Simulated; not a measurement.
# Mo3Os: the cost of one run

Computed with an electronic-structure code (DFT PBE, scalar-relativistic, plane waves, PAW, unless a step's input says otherwise).

## 1. The starting structure

It takes space group Fm-3m (No. 225, cubic). The conventional cell has a = 6.402 Å, b = 6.402 Å, c = 6.402 Å, α = 90.00°, β = 90.00°, γ = 90.00°. Mo (site symmetry m-3m) has 8 Mo at 2.77 Å as nearest neighbours. Mo (site symmetry -43m) is surrounded by 4 Mo at 2.77 Å and 4 Os at 2.77 Å. Os (site symmetry m-3m) has 8 Mo at 2.77 Å as nearest neighbours.

Coordinates:

```
CELL_PARAMETERS angstrom
0.00000 3.20095 3.20095
3.20095 0.00000 3.20095
3.20095 3.20095 0.00000
ATOMIC_POSITIONS crystal
Mo 0.50000 0.50000 0.50000
Mo 0.25000 0.25000 0.25000
Mo 0.75000 0.75000 0.75000
Os 0.00000 0.00000 0.00000
```

This is candidate A: BiF3 (D0_3) type (Fm-3m, No. 225).

(A quick probe on a coarse mesh, which set the mesh and smearing, is not shown.)

## 3. Rough relaxation on the coarse mesh (candidate A)

File input.yaml:

```yaml
crystal:
  lattice:
    - [0.0, 3.2009521908, 3.2009521908]
    - [3.2009521908, 0.0, 3.2009521908]
    - [3.2009521908, 3.2009521908, 0.0]
  atoms:
    - { symbol: Mo, position: [0.5, 0.5, 0.5] }
    - { symbol: Mo, position: [0.25, 0.25, 0.25] }
    - { symbol: Mo, position: [0.75, 0.75, 0.75] }
    - { symbol: Os, position: [0.0, 0.0, 0.0] }
basis:
  ecutwfc: 420
kpoints:
  mp_grid: { grid: [6, 6, 6] }
hamiltonian:
  xc: pbe
scf:
  occupations: { method: gaussian, width: 0.1 }
  lower_state_search: "off"
output:
  forces: true
  stress: true
  eigenvalues: true
relax:
  adjacent_minimum: "off"
  f_tol: 0.04
  max_steps: 70
  cell: { stress_tol: 0.4 }
```

Run with:

```bash
> dft run input.yaml --threads 1 --pin off --max-ram 2560MiB --backend cpu --events-out ev --progress --plain --runs-dir out
```

**Question.** How long does this run take on 1 thread of Intel Xeon 6975P-C (Granite Rapids), shared host, and how much memory does it need?

About 5.4 s, with a peak of 0.39 GiB.
